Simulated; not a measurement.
# LaYIr: a trial structure relaxed

Where does this trial cell of LaYIr go when cell and atoms are let free?

Computed with an electronic-structure code (DFT PBE, scalar-relativistic, plane waves, PAW, unless a step's input says otherwise).

### Step 1. Starting point

The structure is tetragonal, space group P4/mmm (No. 123). Conventional cell: a = 3.895 Å, b = 3.895 Å, c = 4.623 Å, α = 90.00°, β = 90.00°, γ = 90.00°. Around La (site symmetry 4/mmm) lie 4 Y at 2.75 Å. Y (site symmetry 4/mmm) is surrounded by 2 Ir at 2.31 Å. Ir (site symmetry 4/mmm) is surrounded by 2 Y at 2.31 Å.

Coordinates:

```xyz
3
Lattice="3.8947 0.0000 0.0000 0.0000 3.8947 0.0000 0.0000 0.0000 4.6227" Properties=species:S:1:pos:R:3 pbc="T T T"
La    1.9473    1.9473    2.3113
Y     0.0000    0.0000    2.3113
Ir    0.0000    0.0000    0.0000
```

A structure generator made this guess: random cell by space group and Wyckoff sites (P4/mmm, No. 123). The dimensions are guesses.

### Step 2. The guess as it stands, on a coarse mesh

The input, input.yaml:

```yaml
crystal:
  lattice:
    - [3.89469016, 0.0, 0.0]
    - [0.0, 3.89469016, 0.0]
    - [0.0, 0.0, 4.62268937]
  atoms:
    - { symbol: La, position: [0.5, 0.5, 0.5] }
    - { symbol: "Y", position: [0.0, 0.0, 0.5] }
    - { symbol: Ir, position: [0.0, 0.0, 0.0] }
basis:
  ecutwfc: 420
kpoints:
  mp_grid: { grid: [4, 4, 4] }
hamiltonian:
  xc: pbe
scf:
  occupations: { method: gaussian, width: 0.1 }
  lower_state_search: "off"
output:
  forces: true
  stress: true
  eigenvalues: true
```

Started as:

```sh
$ dft run input.yaml --threads 1 --pin off --max-ram 2048MiB --backend cpu --events-out ev --progress --plain --runs-dir out
```

Log, shortened:

```text
[...]
SCF converged after 8 iterations
Free energy (F): -22029.092628 eV
[...]
E sigma→0 (E₀):  -22029.078679 eV
Entropy (-TS):   -0.027898 eV (-9.299 meV/atom)
Fermi energy:    14.983511 eV
[...]
--- Forces (eV/Å), atoms counted from 1 ---
  atom   1  La     0.00000000    -0.00000000    -0.00000000
  atom   2  Y      0.00000000     0.00000000     0.00000000
  atom   3  Ir    -0.00000000    -0.00000000     0.00000000
[...]
--- Stress (GPa, compression-positive) ---
       20.421092       0.000000       0.000000
        0.000000      20.421092       0.000000
        0.000000       0.000000      25.361694
  P = ⅓ Tr σ = 22.0680 GPa (220.680 kbar)
--- Band table (eV; the first three rows and the last of 18) ---
  k-point 0: bands = ["-76.2353", "-33.8687", "-32.9459", "-32.9459", "-26.8472", "-17.6600", "-7.4734", "-7.4734", "-7.0722", "-1.2037", "-0.9323", "-0.9323", "10.0261", "10.7469", "11.0340", "11.3003", "11.3003", "12.9013", "14.0524", "14.0872", "14.9501", "16.9625", "17.0186", "17.2032"]
[...]
```

Wall time 4 s (1 thread of Arm Neoverse N1, shared host); peak memory 0.36 GiB.

Read-out: pressure 22.1 GPa, largest force 0.00 eV/Å, gap on this mesh none (metal). A cheap, loose relaxation comes first.

### Step 3. Rough relaxation on the coarse mesh

Changes to input.yaml since step 2:

```diff
@@ -22 +22,6 @@
   eigenvalues: true
+relax:
+  adjacent_minimum: "off"
+  f_tol: 0.04
+  max_steps: 70
+  cell: { stress_tol: 0.4 }
```

Started as:

```sh
$ dft run input.yaml --threads 1 --pin off --max-ram 2048MiB --backend cpu --events-out ev --progress --plain --runs-dir out
```

Log:

```text
Warning: RAYON_NUM_THREADS=1 ignored (pool sized by the plan → 1); use --threads N
Engine: dft, aarch64-unknown-linux-gnu
Pseudopotentials: kind: paw
Pseudopotential: La, paw, valence charge 11, recommended cutoff 420 eV (normal), La.paw
Pseudopotential: Y, paw, valence charge 11, recommended cutoff 420 eV (normal), Y.paw
Pseudopotential: Ir, paw, valence charge 17, recommended cutoff 420 eV (normal), Ir.paw
Functional definition: PBE
  parameter kappa = 0.804
  parameter beta = 0.06672455060314922
  exchange = pbe_x(kappa = kappa, mu = beta*pi^2/3)
  correlation = pbe_c(beta = beta)
Crystal: 3 atoms, lattice volume = 70.120 Å³
Basis set: ecut = 420 eV, 1343 PW (Γ), exchange–correlation on 54×54×64 points (8 copies of the dense FFT grid, shifted against one another)
Bands: 24, of which v1, the nominal top of the filled ones, is band 20 counted from 1 (19 counted from 0)
Symmetry: 16 space group operations
Space group: P4/mmm (ITA 123), of the structure as read, at distance tolerance 4.1e-5 Å
k-points: 18 of 64
Non-local potential: La, projectors of the file, l = 0: 3, l = 1: 2, l = 2: 2, l = 3: 3
Non-local potential: Y, projectors of the file, l = 0: 3, l = 1: 2, l = 2: 2, l = 3: 1
Non-local potential: Ir, projectors of the file, l = 0: 3, l = 1: 2, l = 2: 2, l = 3: 1
PAW form: soft (Blöchl's): semilocal exchange-correlation on the pseudo side does not see the compensation charge
PAW one-centre angular grid: La, 590 points (default); XC on 64 Gauss nodes
PAW one-centre angular grid: Y, 590 points (default); XC on 64 Gauss nodes
PAW one-centre angular grid: Ir, 590 points (default); XC on 64 Gauss nodes
Initial density: superposition of atomic densities (neutral atoms: chi_scale 0, normalization atom), corrected by the library's trained network
Initial wavefunctions: pseudopotential atomic-orbital guess
Functional: x = pbe(κ = 0.804, μ = 0.2195149727645171), c = pbe(β = 0.06672455060314922)
SCF iter   1: F=—  HF=-22029.165361 eV  |F-HF|=—  |Δ(HF+E_count)|=         —  Δρ=1.93e-2  dr2=5.13e-1  ethr=1.77e-3  ⟨swp⟩=4.1  Hψ=1710  notcnv=0
preconditioner: auto → Kerker (q_TF=auto, 2.474 Å⁻¹)  [metal: Δε(μ)=0.068 eV  Ē_g=10.998 eV  σ=0.100 eV  W_gap=0.36  n_scr=18 (ndim 8)  ℏωp=23.0 eV  f_vac=0.001  D(μ)=4.22/eV (n_scr^D=40)]
SCF iter   2: F=—  HF=-22029.112173 eV  |F-HF|=—  |Δ(HF+E_count)|=   5.32e-2  Δρ=1.01e-2  dr2=1.29e-1  ethr=1.31e-3  ⟨swp⟩=2.2  Hψ=644  notcnv=0  defer=5
SCF iter   3: F=—  HF=-22029.093220 eV  |F-HF|=—  |Δ(HF+E_count)|=   1.90e-2  Δρ=2.30e-3  dr2=4.22e-3  ethr=3.32e-4  ⟨swp⟩=2.2  Hψ=663  notcnv=0  defer=5
SCF iter   4: F=—  HF=-22029.092712 eV  |F-HF|=—  |Δ(HF+E_count)|=   5.08e-4  Δρ=7.99e-4  dr2=6.11e-4  ethr=1.08e-5  ⟨swp⟩=2.0  Hψ=656  notcnv=0  defer=5
SCF iter   5: F=—  HF=-22029.092650 eV  |F-HF|=—  |Δ(HF+E_count)|=   6.18e-5  Δρ=2.32e-4  dr2=7.13e-5  ethr=1.57e-6  ⟨swp⟩=2.1  Hψ=544  notcnv=0  defer=5
SCF iter   6: F=—  HF=-22029.092626 eV  |F-HF|=—  |Δ(HF+E_count)|=   2.35e-5  Δρ=9.32e-5  dr2=8.68e-6  ethr=1.83e-7  ⟨swp⟩=2.2  Hψ=711  notcnv=0  defer=5
SCF iter   7: F=—  HF=-22029.092627 eV  |F-HF|=—  |Δ(HF+E_count)|=   1.02e-6  Δρ=3.08e-5  dr2=6.93e-7  ethr=2.23e-8  ⟨swp⟩=2.1  Hψ=602  notcnv=0  defer=5
SCF iter   8: F=-22029.092628 eV  HF=-22029.092628 eV  |F-HF|=1.01e-8  |Δ(HF+E_count)|=   3.85e-8  Δρ=7.31e-6  dr2=3.98e-8  ethr=2.56e-10  ⟨swp⟩=7.7  Hψ=2247  notcnv=0
SCF 1 converged in 8 iterations: F = -22029.092628 eV  dr2 = 3.98e-8
relax step   1: F+E_penalty+E_count = -22029.09262754 eV  Δ(F+E_penalty+E_count) = +0.000e0 eV  max|allowed force component| = 1.848e-28 eV/Å  Δτ_max = 0.0000 Å  P = +22.068 GPa  Ω = 70.120 Å³  (8 SCF iters, dr2 threshold 1.00e-7 eV, accepted)
Crystal: 3 atoms, lattice volume = 80.060 Å³
Basis set: ecut = 420 eV, 1577 PW (Γ), exchange–correlation on 54×54×64 points (8 copies of the dense FFT grid, shifted against one another)
Initial density: handed on by an earlier stage of this run
Initial wavefunctions: those handed on with the density
SCF iter   1: F=—  HF=-22030.421486 eV  |F-HF|=—  |Δ(HF+E_count)|=         —  Δρ=2.97e-2  dr2=1.97e0  ethr=3.10e-3  ⟨swp⟩=10.6  Hψ=2482  notcnv=0
preconditioner: auto → Kerker (q_TF=auto, 2.420 Å⁻¹)  [metal: Δε(μ)=0.053 eV  Ē_g=7.336 eV  σ=0.100 eV  W_gap=0.29  n_scr=18 (ndim 8)  ℏωp=19.0 eV  f_vac=0.002  D(μ)=2.82/eV (n_scr^D=18)]
SCF iter   2: F=—  HF=-22030.210595 eV  |F-HF|=—  |Δ(HF+E_count)|=   2.11e-1  Δρ=1.82e-2  dr2=4.11e-1  ethr=3.10e-3  ⟨swp⟩=2.3  Hψ=782  notcnv=0  defer=7
SCF iter   3: F=—  HF=-22030.173524 eV  |F-HF|=—  |Δ(HF+E_count)|=   3.71e-2  Δρ=7.02e-3  dr2=8.42e-2  ethr=1.05e-3  ⟨swp⟩=2.6  Hψ=629  notcnv=0  defer=7
SCF iter   4: F=—  HF=-22030.160051 eV  |F-HF|=—  |Δ(HF+E_count)|=   1.35e-2  Δρ=6.97e-3  dr2=9.13e-2  ethr=2.16e-4  ⟨swp⟩=2.4  Hψ=767  notcnv=0  defer=6
SCF iter   5: F=—  HF=-22030.153631 eV  |F-HF|=—  |Δ(HF+E_count)|=   6.42e-3  Δρ=2.63e-3  dr2=1.26e-2  ethr=2.16e-4  ⟨swp⟩=1.9  Hψ=549  notcnv=0  defer=6
SCF iter   6: F=—  HF=-22030.152563 eV  |F-HF|=—  |Δ(HF+E_count)|=   1.07e-3  Δρ=8.14e-4  dr2=1.25e-3  ethr=3.23e-5  ⟨swp⟩=1.8  Hψ=514  notcnv=0  defer=5
SCF iter   7: F=—  HF=-22030.152478 eV  |F-HF|=—  |Δ(HF+E_count)|=   8.55e-5  Δρ=1.24e-4  dr2=1.81e-5  ethr=3.20e-6  ⟨swp⟩=2.0  Hψ=625  notcnv=0  defer=5
SCF iter   8: F=—  HF=-22030.152481 eV  |F-HF|=—  |Δ(HF+E_count)|=   3.67e-6  Δρ=4.40e-5  dr2=2.92e-6  ethr=4.63e-8  ⟨swp⟩=2.0  Hψ=696  notcnv=0  defer=5
SCF iter   9: F=-22030.152481 eV  HF=-22030.152482 eV  |F-HF|=8.55e-8  |Δ(HF+E_count)|=   3.79e-7  Δρ=1.33e-5  dr2=2.36e-7  ethr=7.69e-10  ⟨swp⟩=7.6  Hψ=2485  notcnv=0
SCF 2 converged in 9 iterations: F = -22030.152481 eV  dr2 = 2.36e-7
relax step   2: F+E_penalty+E_count = -22030.15248147 eV  Δ(F+E_penalty+E_count) = -1.060e0 eV  max|allowed force component| = 2.104e-30 eV/Å  Δτ_max = 0.0000 Å  P = +12.203 GPa  Ω = 80.060 Å³  energy of the carried Pulay correction = -1.207e-3 eV  (9 SCF iters, dr2 threshold 3.00e-7 eV, accepted)
Crystal: 3 atoms, lattice volume = 90.558 Å³
Basis set: ecut = 420 eV, 1737 PW (Γ), exchange–correlation on 54×54×64 points (8 copies of the dense FFT grid, shifted against one another)
SCF iter   1: F=—  HF=-22030.847776 eV  |F-HF|=—  |Δ(HF+E_count)|=         —  Δρ=2.31e-2  dr2=1.53e0  ethr=3.10e-3  ⟨swp⟩=11.2  Hψ=2609  notcnv=0
preconditioner: auto → Kerker (q_TF=auto, 2.371 Å⁻¹)  [metal: Δε(μ)=0.057 eV  Ē_g=7.057 eV  σ=0.100 eV  W_gap=0.30  n_scr=18 (ndim 8)  ℏωp=17.9 eV  f_vac=0.004  D(μ)=3.06/eV (n_scr^D=26)]
SCF iter   2: F=—  HF=-22030.724507 eV  |F-HF|=—  |Δ(HF+E_count)|=   1.23e-1  Δρ=1.90e-2  dr2=6.25e-1  ethr=3.10e-3  ⟨swp⟩=2.3  Hψ=765  notcnv=0  defer=6
SCF iter   3: F=—  HF=-22030.680175 eV  |F-HF|=—  |Δ(HF+E_count)|=   4.43e-2  Δρ=4.66e-3  dr2=7.81e-2  ethr=1.60e-3  ⟨swp⟩=2.4  Hψ=650  notcnv=0  defer=6
SCF iter   4: F=—  HF=-22030.671642 eV  |F-HF|=—  |Δ(HF+E_count)|=   8.53e-3  Δρ=7.78e-3  dr2=1.23e-1  ethr=2.00e-4  ⟨swp⟩=2.1  Hψ=768  notcnv=0  defer=6
SCF iter   5: F=—  HF=-22030.664864 eV  |F-HF|=—  |Δ(HF+E_count)|=   6.78e-3  Δρ=3.97e-3  dr2=3.24e-2  ethr=2.00e-4  ⟨swp⟩=1.3  Hψ=499  notcnv=0  defer=6
SCF iter   6: F=—  HF=-22030.662528 eV  |F-HF|=—  |Δ(HF+E_count)|=   2.34e-3  Δρ=6.30e-4  dr2=7.84e-4  ethr=8.31e-5  ⟨swp⟩=1.8  Hψ=497  notcnv=0  defer=5
SCF iter   7: F=—  HF=-22030.662559 eV  |F-HF|=—  |Δ(HF+E_count)|=   3.07e-5  Δρ=9.90e-5  dr2=1.24e-5  ethr=2.01e-6  ⟨swp⟩=2.1  Hψ=703  notcnv=0  defer=5
SCF iter   8: F=—  HF=-22030.662713 eV  |F-HF|=—  |Δ(HF+E_count)|=   1.55e-4  Δρ=3.75e-5  dr2=2.11e-6  ethr=3.18e-8  ⟨swp⟩=2.1  Hψ=763  notcnv=0  defer=5
SCF iter   9: F=-22030.662713 eV  HF=-22030.662713 eV  |F-HF|=1.05e-7  |Δ(HF+E_count)|=   1.19e-7  Δρ=1.40e-5  dr2=2.77e-7  ethr=7.69e-10  ⟨swp⟩=7.8  Hψ=2600  notcnv=0
SCF 3 converged in 9 iterations: F = -22030.662713 eV  dr2 = 2.77e-7
relax step   3: F+E_penalty+E_count = -22030.66271337 eV  Δ(F+E_penalty+E_count) = -5.102e-1 eV  max|allowed force component| = 2.136e-30 eV/Å  Δτ_max = 0.0000 Å  P = +3.949 GPa  Ω = 90.558 Å³  energy of the carried Pulay correction = -2.310e-3 eV  (9 SCF iters, dr2 threshold 3.00e-7 eV, accepted)
[... 14 lines left out ...]
relax step   4: F+E_penalty+E_count = -22030.78930349 eV  Δ(F+E_penalty+E_count) = -1.266e-1 eV  max|allowed force component| = 1.003e-30 eV/Å  Δτ_max = 0.0000 Å  P = +0.974 GPa  Ω = 97.679 Å³  energy of the carried Pulay correction = -2.937e-3 eV  (9 SCF iters, dr2 threshold 3.00e-7 eV, accepted)
[... 13 lines left out ...]
relax step   5: F+E_penalty+E_count = -22030.79794373 eV  Δ(F+E_penalty+E_count) = -8.640e-3 eV  max|allowed force component| = 3.285e-30 eV/Å  Δτ_max = 0.0000 Å  P = -0.348 GPa  Ω = 101.201 Å³  energy of the carried Pulay correction = -3.220e-3 eV  (8 SCF iters, dr2 threshold 3.00e-7 eV, accepted)
[... 11 lines left out ...]
relax step   6: F+E_penalty+E_count = -22030.79945141 eV  Δ(F+E_penalty+E_count) = -1.508e-3 eV  max|allowed force component| = 1.315e-30 eV/Å  Δτ_max = 0.0000 Å  P = +0.011 GPa  Ω = 100.235 Å³  energy of the carried Pulay correction = -3.144e-3 eV  (6 SCF iters, dr2 threshold 3.00e-7 eV, accepted)
[... 12 lines left out ...]
relax step   7: F+E_penalty+E_count = -22030.84979702 eV  Δ(F+E_penalty+E_count) = -5.035e-2 eV  max|allowed force component| = 7.231e-31 eV/Å  Δτ_max = 0.0000 Å  P = +0.997 GPa  Ω = 100.235 Å³  stress off target by 1.26e0 GPa  SCF on the basis re-selected at this cell (its energy is not comparable with the rows above)  (7 SCF iters)
[... 13 lines left out ...]
relax step   8: F+E_penalty+E_count = -22030.86178225 eV  Δ(F+E_penalty+E_count) = -1.199e-2 eV  max|allowed force component| = 1.594e-30 eV/Å  Δτ_max = 0.0000 Å  P = +0.306 GPa  Ω = 102.705 Å³  energy of the carried Pulay correction = -2.093e-4 eV  (7 SCF iters, dr2 threshold 3.00e-7 eV, accepted)
[... 11 lines left out ...]
relax step   9: F+E_penalty+E_count = -22030.86337266 eV  Δ(F+E_penalty+E_count) = -1.590e-3 eV  max|allowed force component| = 6.574e-31 eV/Å  Δτ_max = 0.0000 Å  P = +0.038 GPa  Ω = 103.875 Å³  energy of the carried Pulay correction = -3.311e-4 eV  (6 SCF iters, dr2 threshold 3.00e-7 eV, accepted)
Basis set: ecut = 420 eV, 2041 PW (Γ), exchange–correlation on 64×64×72 points (8 copies of the dense FFT grid, shifted against one another)
iter 1 solved again at ethr=2.22e-7 eV; its pass at ethr=3.10e-3 eV (dr2=8.68e-5 eV) is discarded
SCF iter   1: F=—  HF=-22030.863349 eV  |F-HF|=—  |Δ(HF+E_count)|=         —  Δρ=1.29e-4  dr2=7.04e-7  ethr=2.22e-7  ⟨swp⟩=3.8  Hψ=3044  notcnv=0
preconditioner: auto → Kerker (q_TF=auto, 2.317 Å⁻¹)  [metal: Δε(μ)=0.039 eV  Ē_g=2.343 eV  σ=0.100 eV  W_gap=0.22  n_scr=18 (ndim 8)  ℏωp=14.1 eV  f_vac=0.002  D(μ)=4.97/eV (n_scr^D=40)]
SCF iter   2: F=—  HF=-22030.863530 eV  |F-HF|=—  |Δ(HF+E_count)|=   1.81e-4  Δρ=6.53e-5  dr2=2.25e-7  ethr=1.81e-9  ⟨swp⟩=2.2  Hψ=780  notcnv=0
SCF iter   3: F=—  HF=-22030.863590 eV  |F-HF|=—  |Δ(HF+E_count)|=   5.93e-5  Δρ=5.19e-6  dr2=5.56e-8  ethr=5.77e-10  ⟨swp⟩=2.0  Hψ=746  notcnv=0
SCF iter   4: F=—  HF=-22030.863590 eV  |F-HF|=—  |Δ(HF+E_count)|=   1.27e-7  Δρ=2.21e-6  dr2=1.35e-8  ethr=1.43e-10  ⟨swp⟩=1.8  Hψ=449  notcnv=0
SCF iter   5: F=—  HF=-22030.863590 eV  |F-HF|=—  |Δ(HF+E_count)|=   9.89e-9  Δρ=1.02e-6  dr2=2.71e-9  ethr=3.47e-11  ⟨swp⟩=2.2  Hψ=553  notcnv=0
SCF iter   6: F=-22030.863590 eV  HF=-22030.863590 eV  |F-HF|=2.22e-10  |Δ(HF+E_count)|=  3.09e-10  Δρ=4.01e-7  dr2=4.11e-10  ethr=4.92e-12  ⟨swp⟩=4.1  Hψ=1580  notcnv=0
SCF 10 converged in 6 iterations: F = -22030.863590 eV  dr2 = 4.11e-10
relax step  10: F+E_penalty+E_count = -22030.86358973 eV  Δ(F+E_penalty+E_count) = -2.171e-4 eV  max|allowed force component| = 1.545e-30 eV/Å  Δτ_max = 0.0000 Å  P = +0.028 GPa  Ω = 103.875 Å³  stress off target by 2.81e-2 GPa  SCF on the basis re-selected at this cell (its energy is not comparable with the rows above)  (6 SCF iters)
basis re-selected at this cell: Δ(F+E_penalty+E_count) = -2.171e-4 eV, ΔP = -0.010 GPa vs the last step (what re-selecting the basis moved, of the pressure what is left beyond the Pulay correction that the steps carried, after the strain that the cell walked since its last selection, with what the two solves' SCF thresholds leave and, on support functions, any second-order correction that the steps lacked; it is no measure of the basis error at this ecutwfc). The dense FFT grid was sized anew with the basis: this SCF ran on 32×32×36 points, the steps before it on 30×30×36, so part of this shift can come from that change (see relax.cell in the input reference). This SCF's stress stands 2.81e-2 GPa from its target on what of the cell is left free (relax.cell.stress_tol is 4.00e-1 GPa) and its largest allowed force component is 1.54e-30 eV/Å (relax.f_tol is 4.00e-2 eV/Å): within both
SCF converged after 6 iterations
Free energy (F): -22030.863590 eV
Harris-Foulkes:  -22030.863590 eV  (|F-HF|=2.22e-10)
Internal energy: -22030.838728 eV  (E = F + TS)
E sigma→0 (E₀):  -22030.851159 eV
Entropy (-TS):   -0.024862 eV (-8.287 meV/atom)
Fermi energy:    9.173743 eV
--- Per-component energies (eV) ---
  E_band       = -516.398979
  E_kinetic    = 1123.314754
  E_local      = -3585.172571  (includes V_loc(G=0)·N_el)
  E_nonlocal   = 223.346261
  E_hartree    = 1358.067179
  E_xc         = -577.722667
  E_vxc        = -642.697599  (∫ρ·V_xc dr)
  E_paw        = -17466.964432  (= ΣΔE_a)
  E_vpaw       = -351.323881  (= ΣTr[D̂ρ^β])
  E_aug_tail   = 0.000062  (compensation charges beyond the density's cutoff)
  E_ewald      = -3105.707315
  E_smearing   = -0.024862  (= −TS)
  E_closure    = -0.000000  (closes the sum)
  Σ components = -22030.863590   (vs F -22030.863590, Δ=0.00e0)
--- Forces (eV/Å), atoms counted from 1 ---
  atom   1  La    -0.00000000    -0.00000000     0.00000000
  atom   2  Y      0.00000000     0.00000000     0.00000000
  atom   3  Ir    -0.00000000    -0.00000000     0.00000000
  max |Σ_I F_I| component: 2.47e-30 eV/Å
--- Stress (GPa, compression-positive) ---
        0.028063      -0.000000       0.000000
       -0.000000       0.028063      -0.000000
        0.000000      -0.000000       0.027238
  P = ⅓ Tr σ = 0.0278 GPa (0.278 kbar)
--- Band table (eV; the first three rows and the last of 18) ---
  k-point 0: bands = ["-81.4954", "-38.7096", "-38.3260", "-38.3260", "-32.7160", "-24.1390", "-12.9475", "-12.9475", "-12.7575", "-7.7328", "-7.7215", "-7.7215", "4.9767", "6.3681", "6.8059", "6.8059", "6.9485", "7.9611", "8.4956", "8.9710", "9.4263", "10.4048", "10.4843", "10.4982"]
  k-point 1: bands = ["-81.4954", "-38.7181", "-38.3259", "-38.3259", "-32.6922", "-24.1384", "-12.9518", "-12.9518", "-12.8860", "-7.7513", "-7.7202", "-7.7202", "5.6971", "7.0964", "7.1552", "7.2120", "7.2120", "8.0604", "8.1379", "8.6274", "9.1622", "10.3942", "10.4352", "10.4352"]
  k-point 2: bands = ["-81.4954", "-38.7266", "-38.3259", "-38.3259", "-32.6684", "-24.1378", "-13.0112", "-12.9561", "-12.9561", "-7.7697", "-7.7189", "-7.7189", "6.9149", "6.9515", "7.5227", "7.8625", "7.8625", "8.1345", "8.5504", "8.6706", "8.6973", "9.6176", "9.6176", "10.4827"]
  k-point 17: bands = ["-81.4954", "-38.7266", "-38.3263", "-38.3263", "-32.6650", "-24.1318", "-13.0119", "-13.0119", "-13.0023", "-7.7674", "-7.7674", "-7.7534", "7.6509", "7.6509", "8.0584", "8.0584", "8.1511", "8.4009", "8.5932", "8.8085", "9.0597", "9.6438", "10.3970", "10.3970"]
--- Relaxed structure (8 steps of the walk, 8 accepted, 2 SCFs on fresh bases) ---
  F+E_penalty+E_count = -22030.86358973 eV   max|allowed force component| = 1.545e-30 eV/Å   (the final SCF, on the basis selected at the relaxed cell)
  cell:  # Å, volume = 103.8753 Å³
    - [4.555419436096594, -2.569340579964187e-33, 5.513968201663595e-34]
    - [-2.569340579964187e-33, 4.555419436096594, -5.513850359657659e-34]
    - [4.2168342304292665e-33, -6.544504542913404e-34, 5.0055918978576255]
  atoms:
    - { symbol: La, position: [0.5, 0.5, 0.5] }
    - { symbol: Y, position: [1.5988452700533092e-33, 1.1549635180437219e-36, 0.5] }
    - { symbol: Ir, position: [-1.2518435462624766e-33, 1.788784961044543e-36, 0.0] }
```

Run time: 51 s. Hardware: 1 thread of Arm Neoverse N1, shared host; peak memory 0.41 GiB.

Relaxation path:

| step | E - E(step 1) (eV/cell) | largest force component (eV/Å) | pressure (GPa) | volume (Å³) |
| --- | --- | --- | --- | --- |
| 1 | 0.0000 | 0.0000 | 22.07 | 70.12 |
| 2 | -1.0599 | 0.0000 | 12.20 | 80.06 |
| 3 | -1.5701 | 0.0000 | 3.95 | 90.56 |
| 4 | -1.6967 | 0.0000 | 0.97 | 97.68 |
| 5 | -1.7053 | 0.0000 | -0.35 | 101.20 |
| 6 | -1.7068 | 0.0000 | 0.01 | 100.23 |
| 7 | -1.7572 | 0.0000 | 1.00 | 100.23 |
| 8 | -1.7692 | 0.0000 | 0.31 | 102.71 |
| 9 | -1.7707 | 0.0000 | 0.04 | 103.88 |
| 10 | -1.7710 | 0.0000 | 0.03 | 103.88 |

Step 1 is the start. Steps 7, 10 each repeat the geometry before them on a plane-wave basis chosen anew, so the energy can jump there without any move.

|  | before | after | change |
| --- | --- | --- | --- |
| a (Å) | 3.895 | 4.555 | +17.0 % |
| b (Å) | 3.895 | 4.555 | +17.0 % |
| c (Å) | 4.623 | 5.006 | +8.3 % |
| volume (Å³/atom) | 23.37 | 34.63 | +48.1 % |
| shortest distance (Å) | 2.311 | 2.503 | +8.3 % |
| space group (0.01 Å) | P4/mmm | P4/mmm | same |

The run keeps the 16 symmetry operations of the start, so it could not have lowered the symmetry.

(Continued in part 2 of 2.)
